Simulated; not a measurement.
# NaSe+ (quintet): inputs that go wrong

3 inputs are run for NaSe+ (quintet) as typed; the log has to tell whether the result can be used and what must change.

The runs use an electronic-structure code, Gaussian basis; the settings change from run to run.

29 further runs of the same task are left out: 14 for a known fault of the program, 7 that didn't finish, 8 set aside as unsound or not needed. Runs told in other sessions of the task aren't counted.

## Step 1: The system

The geometry is a PBE0/def2-TZVP stationary point (not a proven minimum) of the parent state, kept for this charge and spin. No spin-orbit coupling is included. The filled d shell of Se may be among the frozen orbitals whatever the setting's name suggests.

2 atoms, charge 1, spin multiplicity 5.

Atoms are counted from 1 here; the program's logs count them from 0.

No contacts short enough for the rule that draws bonds.

## Step 2: Input 1

in.yaml

```yaml
crystal:
  periodic: [false, false, false]
  atoms:
    - {symbol: Se, position_ang: [0.000000, 0.000000, 0.000000]}
    - {symbol: Na, position_ang: [0.000000, 0.000000, 3.655800]}
basis:
  gaussian: {orbitals: cc-pVTZ-DK}
total_charge: 1
magnetization: {spin_polarized: false, initial_magnetization: 4}
correlation: {method: bccd, electrons: outside_noble_gas}
charge: 1
output: {forces: true}
```

On the command line:

```sh
> dft run in.yaml --threads 1 --pin off --events-out ev --progress --plain --max-ram 2393MiB
```

Standard output:

```text
Error: YAML parse error: error: line 11 column 1: unknown field `charge`, expected one of crystal, accuracy, basis, kpoints, hamiltonian, magnetization, projection, total_charge, correlation, batch, efield, external_charges, scf, relax, neb, saddle, md, ramp, phonons, dielectric, real_time, elastic, magnetic_configurations, gw, evaluate, workflow, output, checkpoint, execution
  --> <input>:11:1
   |
 9 | magnetization: {spin_polarized: false, initial_magnetization: 4}
10 | correlation: {method: bccd, electrons: outside_noble_gas}
11 | charge: 1
   | ^ unknown field `charge`, expected one of crystal, accuracy, basis, kpoints, hamiltonian, magnetization, projection, total_charge, correlation, batch, efield, external_charges, scf, relax, neb, saddle, md, ramp, phonons, dielectric, real_time, elastic, magnetic_configurations, gw, evaluate, workflow, output, checkpoint, execution
12 | output: {forces: true}
   |
```

It took 0.03 s on 1 thread of Arm Neoverse V1, shared host.

What is wrong: The run was refused. The input holds a key that the program doesn't read here. Cure: remove it or spell it as the reference does.

## Step 3: Input 2

in.yaml

```yaml
crystal:
  periodic: [false, false, false]
  atoms:
    - {symbol: Se, position_ang: [0.000000, 0.000000, 0.000000]}
    - {symbol: Na, position_ang: [0.000000, 0.000000, 3.655800]}
basis:
  gaussian: {orbitals: cc-pVDZ}
total_charge: 1
magnetization: {spin_polarized: false, initial_magnetization: 4}
correlation: {method: qcisd_t, electrons: valence}
accuracy: high
scf: {lower_state_search: off}
```

The command is unchanged.

Standard output:

```text
Error: YAML parse error: error: line 10 column 23: unknown variant `qcisd_t`, expected one of mp2, rpa, ccsd, ccsd_t, bccd, bccd_t, ccsdt, ccsdt_q, ccsdt_q_b, ccsdtq, fci, sc_nevpt2, fic_nevpt4_sd, fic_mrcisd_q, fic_mrcisd_q_relaxed
  --> <input>:10:23
   |
 8 | total_charge: 1
 9 | magnetization: {spin_polarized: false, initial_magnetization: 4}
10 | correlation: {method: qcisd_t, electrons: valence}
   |                       ^ unknown variant `qcisd_t`, expected one of mp2, rpa, ccsd, ccsd_t, bccd, bccd_t, ccsdt, ccsdt_q, ccsdt_q_b, ccsdtq, fci, sc_nevpt2, fic_nevpt4_sd, fic_mrcisd_q, fic_mrcisd_q_relaxed
11 | accuracy: high
12 | scf: {lower_state_search: off}
   |
```

It took 0.03 s on 1 thread of Arm Neoverse V1, shared host.

What is wrong: The run was refused. The method's name isn't one that the program knows. Fix: name one from the list in the message.

## Step 4: Input 3

in.yaml

```yaml
crystal:
  periodic: [false, false, false]
  atoms:
    - {symbol: Se, position_ang: [0.000000, 0.000000, 0.000000]}
    - {symbol: Na, position_ang: [0.000000, 0.000000, 3.655800]}
basis:
  gaussian: {orbitals: cc-pVDZ, point_charges: [{charge: -1.00, position_ang: [2.601, 0.215, -0.600]}]}
total_charge: 1
magnetization: {spin_polarized: false, initial_magnetization: 4}
correlation: {method: fic_mrcisd_q, electrons: outside_noble_gas, active_space: {window: {electrons: 6, orbitals: 6}, states: [{multiplicity: 5, weights: []}]}}
accuracy: high
```

Same command.

Standard output:

```text
Error: set 0 has no weights, but each of its states needs one positive weight
```

Run time: 0.03 s. Hardware: 1 thread of Arm Neoverse V1, shared host.

**Diagnosis.** The run was refused. The list of states asked for (weights, spin or count) can't be met. Fix: mend what the message names.

## Step 5: How the runs ended

| input | level | ended | cause | time |
| --- | --- | --- | --- | --- |
| 1 | BCCD on ROHF/cc-pVTZ-DK | refused | the input holds a key that the program doesn't read here | 0.03 s |
| 2 | 'qcisd_t'/cc-pVDZ | refused | the method's name isn't one that the program knows | 0.03 s |
| 3 | MRCISD+Q(6,6)/cc-pVDZ | refused | the list of states asked for (weights, spin or count) can't be met | 0.03 s |

3 refused.
